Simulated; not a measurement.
# NbCl2: one candidate structure, part 2 of 3

Where does NbCl2 go from the start given, B2Ru type (Pmmn, No. 59)?

DFT PBE, scalar-relativistic, plane waves, PAW.

**4. Full relaxation**

File input.yaml:

```yaml
crystal:
  lattice:
    - [-1.9804574119, 2.681264126, 3.2875750382]
    - [1.9804574119, -2.681264126, 3.2875750382]
    - [1.9804574119, 2.681264126, -3.2875750382]
  atoms:
    - { symbol: Nb, position: [0.0, 0.0, 0.0], spin: 2.09 }
    - { symbol: Cl, position: [0.7502165271, 0.2502165271, 0.5] }
    - { symbol: Cl, position: [0.2497834729, 0.7497834729, 0.5] }
basis:
  ecutwfc: 420
kpoints:
  mp_grid: { grid: [14, 14, 14] }
hamiltonian:
  xc: pbe
scf:
  occupations: { method: gaussian, width: 0.1 }
output:
  forces: true
  stress: true
  eigenvalues: true
  populations: true
magnetization:
  spin_polarized: true
relax:
  adjacent_minimum: "off"
  f_tol: 0.01
  max_steps: 80
  cell: { stress_tol: 0.05 }
```

The run is started by

```
$ dft run input.yaml --threads 1 --pin off --max-ram 2560MiB --backend cpu --events-out ev --progress --plain --runs-dir out
```

The log of the run:

```text
Warning: RAYON_NUM_THREADS=1 ignored (pool sized by the plan → 1); use --threads N
Engine: dft, aarch64-unknown-linux-gnu
Pseudopotentials: kind: paw
Pseudopotential: Nb, paw, valence charge 13, recommended cutoff 420 eV (normal), Nb.paw
Pseudopotential: Cl, paw, valence charge 7, recommended cutoff 420 eV (normal), Cl.paw
Functional definition: PBE
  parameter kappa = 0.804
  parameter beta = 0.06672455060314922
  exchange = pbe_x(kappa = kappa, mu = beta*pi^2/3)
  correlation = pbe_c(beta = beta)
Crystal: 3 atoms, lattice volume = 69.830 Å³
Basis set: ecut = 420 eV, 1341 PW (Γ), exchange–correlation on 64×64×64 points (8 copies of the dense FFT grid, shifted against one another)
Bands: 19, of which v1, the nominal top of the filled ones, is band 14 counted from 1 (13 counted from 0)
Symmetry: 8 space group operations
Space group: Immm (ITA 71), of the structure as read, at distance tolerance 4.1e-5 Å
Magnetic group: BNS 71.533 (UNI 631), of the structure as read, at distance tolerance 4.1e-5 Å
k-points: 428 of 2744
Non-local potential: Nb, projectors of the file, l = 0: 3, l = 1: 2, l = 2: 2, l = 3: 1
Non-local potential: Cl, projectors of the file, l = 0: 2, l = 1: 2, l = 2: 2
PAW form: soft (Blöchl's): semilocal exchange-correlation on the pseudo side does not see the compensation charge
PAW one-centre angular grid: Nb, 590 points (default); XC on 64 Gauss nodes
PAW one-centre angular grid: Cl, 110 points (default); XC on 64 Gauss nodes
Initial density: superposition of atomic densities (chi_scale 0.1, normalization cell, long waves kept (reshape's long-wave potential 0.00 eV rms))
Starting moments: Σ|m| = 2.09 μB on 1 of 3 sites
Initial wavefunctions: pseudopotential atomic-orbital guess
Functional: x = pbe(κ = 0.804, μ = 0.2195149727645171), c = pbe(β = 0.06672455060314922)
SCF iter   1: F=—  HF=-6713.034308 eV  |F-HF|=—  |Δ(HF+E_count)|=         —  Δρ=3.80e-2 (↑3.80e-2 ↓2.08e-2)  dr2=3.41e0  dr2_m=1.37e-1  M=2.343 μB ∫|m|=2.373 μB  β_m=0.30  ethr=3.10e-3  ⟨swp⟩=5.9  Hψ=85339  notcnv=0
Mixer restart at iter 1: flushing history
preconditioner: auto → Kerker (q_TF=auto, 2.329 Å⁻¹)  [metal: Δε(μ)=0.001 eV  Ē_g=8.949 eV  σ=0.100 eV  W_gap=0.01  n_scr=14 (ndim 8)  ℏωp=19.4 eV  f_vac=0.027  D(μ)=4.13/eV (n_scr^D=42)]
spin=Collinear: Kerker preconditioning applied to the charge; magnetization (m = ρ↑ − ρ↓) channel mixes plain (no charge-response kernel on spin).
SCF iter   2: F=—  HF=-6712.620707 eV  |F-HF|=—  |Δ(HF+E_count)|=   4.14e-1  Δρ=2.67e-2 (↑2.67e-2 ↓1.25e-2)  dr2=1.39e0  dr2_m=9.78e-2  M=2.531 μB ∫|m|=2.553 μB  β_m=0.56  ethr=3.10e-3  ⟨swp⟩=2.3  Hψ=28772  notcnv=0  defer=367
SCF iter   3: F=—  HF=-6712.486028 eV  |F-HF|=—  |Δ(HF+E_count)|=   1.35e-1  Δρ=7.93e-3 (↑7.93e-3 ↓5.94e-3)  dr2=6.04e-2  dr2_m=2.38e-2  M=2.978 μB ∫|m|=3.002 μB  β_m=0.78  ethr=3.10e-3  ⟨swp⟩=2.4  Hψ=30697  notcnv=0  defer=385
SCF iter   4: F=—  HF=-6712.579946 eV  |F-HF|=—  |Δ(HF+E_count)|=         —  Δρ=1.94e-3 (↑1.80e-3 ↓1.94e-3)  dr2=8.98e-3  dr2_m=9.17e-4  M=3.000 μB ∫|m|=3.061 μB  β_m=0.78  ethr=2.24e-4  ⟨swp⟩=2.2  Hψ=35227  notcnv=0  defer=513
Mixer restart at iter 4: flushing history
SCF iter   5: F=—  HF=-6712.582301 eV  |F-HF|=—  |Δ(HF+E_count)|=   2.35e-3  Δρ=8.51e-4 (↑8.51e-4 ↓8.11e-4)  dr2=3.41e-3  dr2_m=6.47e-5  M=3.000 μB ∫|m|=3.065 μB  β_m=0.89  ethr=3.33e-5  ⟨swp⟩=1.6  Hψ=20182  notcnv=0  defer=513
SCF iter   6: F=—  HF=-6712.584638 eV  |F-HF|=—  |Δ(HF+E_count)|=   2.34e-3  Δρ=3.46e-4 (↑3.46e-4 ↓3.17e-4)  dr2=8.53e-4  dr2_m=2.20e-6  M=3.000 μB ∫|m|=3.068 μB  β_m=0.94  ethr=1.26e-5  ⟨swp⟩=2.1  Hψ=20053  notcnv=0  defer=513
SCF iter   7: F=—  HF=-6712.585747 eV  |F-HF|=—  |Δ(HF+E_count)|=   1.11e-3  Δρ=1.38e-4 (↑1.38e-4 ↓8.54e-5)  dr2=2.83e-5  dr2_m=2.96e-6  M=3.000 μB ∫|m|=3.068 μB  β_m=0.97  ethr=3.16e-6  ⟨swp⟩=2.1  Hψ=23470  notcnv=0  defer=514
SCF iter   8: F=—  HF=-6712.585840 eV  |F-HF|=—  |Δ(HF+E_count)|=   9.31e-5  Δρ=3.42e-5 (↑3.42e-5 ↓2.40e-5)  dr2=2.31e-6  dr2_m=9.44e-8  M=3.000 μB ∫|m|=3.068 μB  β_m=0.99  ethr=1.05e-7  ⟨swp⟩=2.5  Hψ=27625  notcnv=0  defer=515
SCF iter   9: F=—  HF=-6712.585850 eV  |F-HF|=—  |Δ(HF+E_count)|=   9.60e-6  Δρ=9.55e-6 (↑9.55e-6 ↓6.87e-6)  dr2=2.07e-7  dr2_m=5.23e-9  M=3.000 μB ∫|m|=3.068 μB  β_m=0.99  ethr=8.56e-9  ⟨swp⟩=2.0  Hψ=24167  notcnv=0  defer=515
SCF iter  10: F=—  HF=-6712.585850 eV  |F-HF|=—  |Δ(HF+E_count)|=   5.72e-7  Δρ=2.08e-6 (↑2.08e-6 ↓1.83e-6)  dr2=1.27e-8  dr2_m=2.56e-10  M=3.000 μB ∫|m|=3.068 μB  β_m=1.00  ethr=7.67e-10  ⟨swp⟩=2.2  Hψ=26148  notcnv=0  defer=515
SCF iter  11: F=-6712.585850 eV  HF=-6712.585850 eV  |F-HF|=1.08e-9  |Δ(HF+E_count)|=   1.47e-8  Δρ=6.74e-7 (↑6.74e-7 ↓4.79e-7)  dr2=7.76e-10  dr2_m=5.09e-11  M=3.000 μB ∫|m|=3.068 μB  ethr=4.72e-11  ⟨swp⟩=5.0  Hψ=64942  notcnv=0
SCF 1 converged in 11 iterations: F = -6712.585850 eV  dr2 = 7.76e-10
relax step   1: F+E_penalty+E_count = -6712.58585025 eV  Δ(F+E_penalty+E_count) = +0.000e0 eV  max|allowed force component| = 1.487e-2 eV/Å  Δτ_max = 0.0000 Å  P = -0.033 GPa  Ω = 69.830 Å³  (11 SCF iters, dr2 threshold 1.00e-7 eV, accepted)
Crystal: 3 atoms, lattice volume = 69.921 Å³
Initial density: handed on by an earlier stage of this run
Starting moments: Σ|m| = 2.09 μB on 1 of 3 sites; this step starts from the density that it was given
Initial wavefunctions: those handed on with the density
iter 1 solved again at ethr=2.35e-7 eV; its pass at ethr=3.10e-3 eV (dr2=6.33e-5 eV) is discarded
SCF iter   1: F=—  HF=-6712.585808 eV  |F-HF|=—  |Δ(HF+E_count)|=         —  Δρ=2.73e-4 (↑2.73e-4 ↓1.63e-4)  dr2=7.43e-5  dr2_m=8.32e-6  M=3.000 μB ∫|m|=3.068 μB  β_m=0.65  ethr=2.35e-7  ⟨swp⟩=2.1  Hψ=87663  notcnv=0
preconditioner: auto → Kerker (q_TF=auto, 2.139 Å⁻¹)  [metal: Δε(μ)=0.002 eV  Ē_g=9.936 eV  σ=0.100 eV  W_gap=0.01  n_scr=14 (ndim 8)  ℏωp=19.4 eV  f_vac=0.060  D(μ)=1.94/eV (n_scr^D=14)]
spin=Collinear: Kerker preconditioning applied to the charge; magnetization (m = ρ↑ − ρ↓) channel mixes plain (no charge-response kernel on spin).
SCF iter   2: F=—  HF=-6712.585810 eV  |F-HF|=—  |Δ(HF+E_count)|=   1.50e-6  Δρ=1.38e-4 (↑1.38e-4 ↓6.40e-5)  dr2=1.56e-5  dr2_m=2.54e-6  M=3.000 μB ∫|m|=3.068 μB  β_m=0.65  ethr=2.35e-7  ⟨swp⟩=2.1  Hψ=22447  notcnv=0
SCF iter   3: F=—  HF=-6712.585812 eV  |F-HF|=—  |Δ(HF+E_count)|=   1.87e-6  Δρ=3.37e-5 (↑3.37e-5 ↓1.63e-5)  dr2=1.46e-6  dr2_m=1.28e-7  M=3.000 μB ∫|m|=3.068 μB  β_m=0.82  ethr=5.77e-8  ⟨swp⟩=2.1  Hψ=24259  notcnv=0
SCF iter   4: F=—  HF=-6712.585812 eV  |F-HF|=—  |Δ(HF+E_count)|=   2.15e-7  Δρ=5.71e-6 (↑5.58e-6 ↓5.71e-6)  dr2=1.21e-7  dr2_m=1.53e-9  M=3.000 μB ∫|m|=3.068 μB  β_m=0.91  ethr=5.39e-9  ⟨swp⟩=2.4  Hψ=26169  notcnv=0
SCF iter   5: F=-6712.585812 eV  HF=-6712.585812 eV  |F-HF|=1.07e-8  |Δ(HF+E_count)|=   1.07e-7  Δρ=3.78e-6 (↑3.78e-6 ↓1.19e-6)  dr2=1.10e-8  dr2_m=2.00e-9  M=3.000 μB ∫|m|=3.068 μB  ethr=5.12e-11  ⟨swp⟩=2.9  Hψ=62323  notcnv=0
the search or the solves at the SCF's close seem to have found levels that the self-consistency loop had missed (the run counts 1). By its estimate they hold under 1e-12 electrons; where the run keeps them, the occupations were computed again with them
SCF 2 converged in 5 iterations: F = -6712.585812 eV  dr2 = 1.10e-8
relax step   2: F+E_penalty+E_count = -6712.58581196 eV  Δ(F+E_penalty+E_count) = +3.829e-5 eV  max|allowed force component| = 1.788e-2 eV/Å  Δτ_max = 0.0071 Å  P = -0.001 GPa  Ω = 69.921 Å³  energy of the carried Pulay correction = -6.181e-6 eV  (5 SCF iters, dr2 threshold 1.38e-8 eV, rejected (line search))
Crystal: 3 atoms, lattice volume = 69.839 Å³
iter 1 solved again at ethr=8.62e-8 eV; its pass at ethr=3.10e-3 eV (dr2=2.33e-5 eV) is discarded
SCF iter   1: F=—  HF=-6712.585891 eV  |F-HF|=—  |Δ(HF+E_count)|=         —  Δρ=1.60e-4 (↑1.60e-4 ↓9.73e-5)  dr2=2.59e-5  dr2_m=3.01e-6  M=3.000 μB ∫|m|=3.068 μB  β_m=0.65  ethr=8.62e-8  ⟨swp⟩=2.1  Hψ=87320  notcnv=0
preconditioner: auto → Kerker (q_TF=auto, 2.139 Å⁻¹)  [metal: Δε(μ)=0.002 eV  Ē_g=9.937 eV  σ=0.100 eV  W_gap=0.01  n_scr=14 (ndim 8)  ℏωp=19.4 eV  f_vac=0.060  D(μ)=1.94/eV (n_scr^D=14)]
spin=Collinear: Kerker preconditioning applied to the charge; magnetization (m = ρ↑ − ρ↓) channel mixes plain (no charge-response kernel on spin).
SCF iter   2: F=—  HF=-6712.585892 eV  |F-HF|=—  |Δ(HF+E_count)|=   1.49e-6  Δρ=8.29e-5 (↑8.29e-5 ↓3.88e-5)  dr2=5.63e-6  dr2_m=9.54e-7  M=3.000 μB ∫|m|=3.068 μB  β_m=0.65  ethr=8.62e-8  ⟨swp⟩=2.1  Hψ=22572  notcnv=0
SCF iter   3: F=—  HF=-6712.585893 eV  |F-HF|=—  |Δ(HF+E_count)|=   6.38e-7  Δρ=2.10e-5 (↑2.10e-5 ↓9.93e-6)  dr2=5.56e-7  dr2_m=5.02e-8  M=3.000 μB ∫|m|=3.068 μB  β_m=0.82  ethr=2.09e-8  ⟨swp⟩=2.1  Hψ=24214  notcnv=0
SCF iter   4: F=—  HF=-6712.585893 eV  |F-HF|=—  |Δ(HF+E_count)|=   1.19e-7  Δρ=3.53e-6 (↑3.42e-6 ↓3.53e-6)  dr2=4.71e-8  dr2_m=5.71e-10  M=3.000 μB ∫|m|=3.068 μB  β_m=0.91  ethr=2.06e-9  ⟨swp⟩=2.5  Hψ=26934  notcnv=0
SCF iter   5: F=—  HF=-6712.585893 eV  |F-HF|=—  |Δ(HF+E_count)|=   4.54e-8  Δρ=2.53e-6 (↑2.53e-6 ↓7.37e-7)  dr2=3.37e-9  dr2_m=9.39e-10  M=3.000 μB ∫|m|=3.068 μB  β_m=0.96  ethr=1.74e-10  ⟨swp⟩=2.0  Hψ=23117  notcnv=0
SCF iter   6: F=—  HF=-6712.585893 eV  |F-HF|=—  |Δ(HF+E_count)|=   6.88e-9  Δρ=5.65e-7 (↑5.65e-7 ↓3.27e-7)  dr2=8.35e-10  dr2_m=2.49e-11  M=3.000 μB ∫|m|=3.068 μB  β_m=0.98  ethr=1.25e-11  ⟨swp⟩=2.1  Hψ=26096  notcnv=0
SCF iter   7: F=—  HF=-6712.585893 eV  |F-HF|=—  |Δ(HF+E_count)|=  8.35e-10  Δρ=1.29e-7 (↑1.29e-7 ↓1.14e-7)  dr2=6.78e-11  dr2_m=1.08e-12  M=3.000 μB ∫|m|=3.068 μB  β_m=0.99  ethr=3.09e-12  ⟨swp⟩=2.2  Hψ=24290  notcnv=0
SCF iter   8: F=—  HF=-6712.585893 eV  |F-HF|=—  |Δ(HF+E_count)|=  1.47e-10  Δρ=5.35e-8 (↑5.35e-8 ↓4.40e-8)  dr2=9.60e-12  dr2_m=1.33e-13  M=3.000 μB ∫|m|=3.068 μB  β_m=0.99  ethr=1.00e-12  ⟨swp⟩=2.0  Hψ=20028  notcnv=0
SCF iter   9: F=-6712.585893 eV  HF=-6712.585893 eV  |F-HF|=9.09e-13  |Δ(HF+E_count)|=  1.27e-11  Δρ=2.66e-8 (↑2.66e-8 ↓1.30e-8)  dr2=7.74e-13  dr2_m=8.54e-14  M=3.000 μB ∫|m|=3.068 μB  ethr=1.00e-12  ⟨swp⟩=4.0  Hψ=65506  notcnv=0
SCF 3 converged in 9 iterations: F = -6712.585893 eV  dr2 = 7.74e-13
relax step   3: F+E_penalty+E_count = -6712.58589298 eV  Δ(F+E_penalty+E_count) = -4.273e-5 eV  max|allowed force component| = 3.442e-4 eV/Å  Δτ_max = 0.0030 Å  P = -0.004 GPa  Ω = 69.839 Å³  energy of the carried Pulay correction = -6.425e-7 eV  (9 SCF iters, accepted)
Initial wavefunctions: pseudopotential atomic-orbital guess (no wavefunctions were taken with the density)
iter 1 solved again at ethr=1.46e-8 eV; its pass at ethr=3.10e-3 eV (dr2=3.93e-6 eV) is discarded
SCF iter   1: F=—  HF=-6712.585892 eV  |F-HF|=—  |Δ(HF+E_count)|=         —  Δρ=3.97e-6 (↑3.97e-6 ↓3.47e-6)  dr2=8.35e-10  dr2_m=2.22e-10  M=3.000 μB ∫|m|=3.068 μB  β_m=0.65  ethr=1.46e-8  ⟨swp⟩=3.3  Hψ=135833  notcnv=0
preconditioner: auto → Kerker (q_TF=auto, 2.139 Å⁻¹)  [metal: Δε(μ)=0.001 eV  Ē_g=9.937 eV  σ=0.100 eV  W_gap=0.01  n_scr=14 (ndim 8)  ℏωp=19.4 eV  f_vac=0.060  D(μ)=1.95/eV (n_scr^D=14)]
spin=Collinear: Kerker preconditioning applied to the charge; magnetization (m = ρ↑ − ρ↓) channel mixes plain (no charge-response kernel on spin).
SCF iter   2: F=—  HF=-6712.585893 eV  |F-HF|=—  |Δ(HF+E_count)|=   1.58e-6  Δρ=1.41e-6 (↑1.41e-6 ↓1.24e-6)  dr2=1.15e-10  dr2_m=2.76e-11  M=3.000 μB ∫|m|=3.068 μB  β_m=0.64  ethr=3.09e-12  ⟨swp⟩=2.6  Hψ=28628  notcnv=0
SCF iter   3: F=—  HF=-6712.585894 eV  |F-HF|=—  |Δ(HF+E_count)|=   1.67e-7  Δρ=9.11e-8 (↑9.11e-8 ↓8.12e-8)  dr2=1.45e-12  dr2_m=2.31e-13  M=3.000 μB ∫|m|=3.068 μB  β_m=0.68  ethr=1.00e-12  ⟨swp⟩=2.0  Hψ=25291  notcnv=0
SCF iter   4: F=-6712.585894 eV  HF=-6712.585894 eV  |F-HF|=5.46e-12  |Δ(HF+E_count)|=  6.79e-10  Δρ=1.16e-8 (↑1.16e-8 ↓1.03e-8)  dr2=1.57e-13  dr2_m=2.34e-14  M=3.000 μB ∫|m|=3.068 μB  ethr=1.00e-12  ⟨swp⟩=4.1  Hψ=65461  notcnv=0
SCF 4 converged in 4 iterations: F = -6712.585894 eV  dr2 = 1.57e-13
relax step   4: F+E_penalty+E_count = -6712.58589365 eV  Δ(F+E_penalty+E_count) = -6.700e-7 eV  max|allowed force component| = 3.439e-4 eV/Å  Δτ_max = 0.0000 Å  P = -0.004 GPa  Ω = 69.839 Å³  stress off target by 1.02e-2 GPa  SCF on the basis re-selected at this cell (its energy is not comparable with the rows above)  (4 SCF iters)
basis re-selected at this cell: Δ(F+E_penalty+E_count) = -6.700e-7 eV, ΔP = +0.000 GPa vs the last step (what re-selecting the basis moved, of the pressure what is left beyond the Pulay correction that the steps carried, after the strain that the cell walked since its last selection, with what the two solves' SCF thresholds leave and, on support functions, any second-order correction that the steps lacked; it is no measure of the basis error at this ecutwfc). This SCF's stress stands 1.02e-2 GPa from its target on what of the cell is left free (relax.cell.stress_tol is 5.00e-2 GPa) and its largest allowed force component is 3.44e-4 eV/Å (relax.f_tol is 1.00e-2 eV/Å): within both
SCF converged after 4 iterations
Magnetization: 3.0000 μB (15.0000 up, 12.0000 down)
Absolute magnetization: 3.0672 μB (∫|ρ↑−ρ↓|, with the PAW one-centre terms)
Spin contamination: 0.0153 ħ² per cell (⟨S²⟩ above its minimum at these occupations)
Per-site moments (μB) at R_I (Å): [(1.8981344115117924, 1.0609575182981765), (0.014890208612652731, 1.0609575182981765), (0.014890208612652764, 1.0609575182981765)]
Free energy (F): -6712.585894 eV
Harris-Foulkes:  -6712.585894 eV  (|F-HF|=5.46e-12)
Internal energy: -6712.576167 eV  (E = F + TS)
E sigma→0 (E₀):  -6712.581030 eV
Entropy (-TS):   -0.009727 eV (-3.242 meV/atom)
Fermi energy:    8.759518 eV
--- Per-component energies (eV) ---
  E_band       = -203.475609
  E_kinetic    = 715.202313
  E_local      = -1588.847458  (includes V_loc(G=0)·N_el)
  E_nonlocal   = 181.187275
  E_hartree    = 522.822572
  E_xc         = -387.683431
  E_vxc        = -454.273542  (∫ρ·V_xc dr)
  E_paw        = -4393.283589  (= ΣΔE_a)
  E_vpaw       = -102.389520  (= ΣTr[D̂ρ^β])
  E_aug_tail   = 0.000186  (compensation charges beyond the density's cutoff)
  E_ewald      = -1761.974035
  E_smearing   = -0.009727  (= −TS)
  E_closure    = 0.000000  (closes the sum)
  Σ components = -6712.585894   (vs F -6712.585894, Δ=0.00e0)
--- Forces (eV/Å), atoms counted from 1 ---
  atom   1  Nb     0.00000000    -0.00000000    -0.00000000
  atom   2  Cl     0.00000000     0.00000000    -0.00034393
  atom   3  Cl     0.00000000    -0.00000000     0.00034393
  max |Σ_I F_I| component: 4.93e-32 eV/Å
--- Stress (GPa, compression-positive) ---
        0.006314      -0.000000       0.000000
       -0.000000      -0.010237       0.000000
        0.000000       0.000000      -0.006739
  P = ⅓ Tr σ = -0.0036 GPa (-0.036 kbar)
--- Band table (eV; the first three rows and the last of 856) ---
  k-point 0 ↑: bands = ["-47.5438", "-23.7552", "-23.7477", "-23.7354", "-9.1188", "-7.7440", "1.6889", "1.8849", "2.0140", "4.1918", "4.4163", "4.8721", "7.2068", "7.5389", "8.7915", "9.7480", "10.9584", "11.0206", "11.3119"]
  k-point 1 ↑: bands = ["-47.5437", "-23.7583", "-23.7478", "-23.7351", "-9.0870", "-7.7712", "1.7122", "1.9367", "2.0739", "4.0184", "4.4139", "4.7251", "7.2686", "7.5964", "8.8750", "9.6764", "10.8401", "10.9551", "11.6108"]
  k-point 2 ↑: bands = ["-47.5434", "-23.7668", "-23.7478", "-23.7344", "-8.9961", "-7.8460", "1.7797", "1.9896", "2.3480", "3.4893", "4.3954", "4.4975", "7.4252", "7.6526", "9.0373", "9.4742", "10.6364", "11.1245", "12.0853"]
  k-point 427 ↓: bands = ["-46.0694", "-22.2067", "-22.0765", "-21.9119", "-8.3987", "-8.2902", "1.2771", "2.0450", "3.0495", "3.3110", "4.9447", "5.2542", "9.1500", "9.9845", "10.0673", "10.4146", "11.4067", "13.8788", "13.9660"]
--- Relaxed structure (3 steps of the walk, 2 accepted, 1 SCFs on fresh bases) ---
  F+E_penalty+E_count = -6712.58589365 eV   max|allowed force component| = 3.439e-4 eV/Å   (the final SCF, on the basis selected at the relaxed cell)
  cell:  # Å, volume = 69.8393 Å³
    - [-1.9814843440365286, 2.679573255442815, 3.288389920694139]
    - [1.9814843440365286, -2.679573255442815, 3.288389920694139]
    - [1.9814843440365286, 2.679573255442815, -3.288389920694139]
  atoms:
    - { symbol: Nb, position: [0.0, 0.0, 0.0] }
    - { symbol: Cl, position: [0.7506657732934678, 0.2506657732934677, 0.5000000000000001] }
    - { symbol: Cl, position: [0.24933422670653235, 0.7493342267065325, 0.5000000000000001] }
--- Löwdin populations: 3 sites ---
  site symbol       q [e]    m [muB]
     0     Nb     12.3909     2.9397
     1     Cl      7.2404    -0.0046
     2     Cl      7.2404    -0.0046
  spilling = 0.004756 (of n_electrons = 27.000000)
```

Run time: 4.8 min. Hardware: 1 thread of Arm Neoverse V1, shared host; peak memory 1 GiB.

The steps of the relaxation:

```
step  energy from step 1 (eV/cell)  largest force component (eV/Å)  pressure (GPa)  volume (Å³)
   1                        0.0000                          0.0149           -0.03        69.83
   2                        0.0000                          0.0179            0.00        69.92
   3                        0.0000                          0.0003            0.00        69.84
   4                        0.0000                          0.0003            0.00        69.84
```

Step 1 is the start. Step 4 repeats the geometry before it on a plane-wave basis chosen anew for that cell, so its energy need not be comparable with the rows above. Step 2 was tried and not accepted.

Lengths and angles in the start's conventional setting:

|  | before | after | change |
| --- | --- | --- | --- |
| a (Å) | 3.961 | 3.963 | +0.1 % |
| b (Å) | 5.363 | 5.359 | -0.1 % |
| c (Å) | 6.575 | 6.577 | 0.0 % |
| volume (Å³/atom) | 23.28 | 23.28 | 0.0 % |
| shortest distance (Å) | 2.573 | 2.572 | 0.0 % |
| space group (0.01 Å) | Immm | Immm | same |

The run keeps the 8 symmetry operations of the start, so it could not have lowered the symmetry.

Site by site:

| atom | moment in the atom's sphere (μB) | Löwdin electrons |
| --- | --- | --- |
| Nb1 | 1.90 | 12.39 |
| Cl2 | 0.01 | 7.24 |
| Cl3 | 0.01 | 7.24 |

(Part 2 of 3 ends here.)
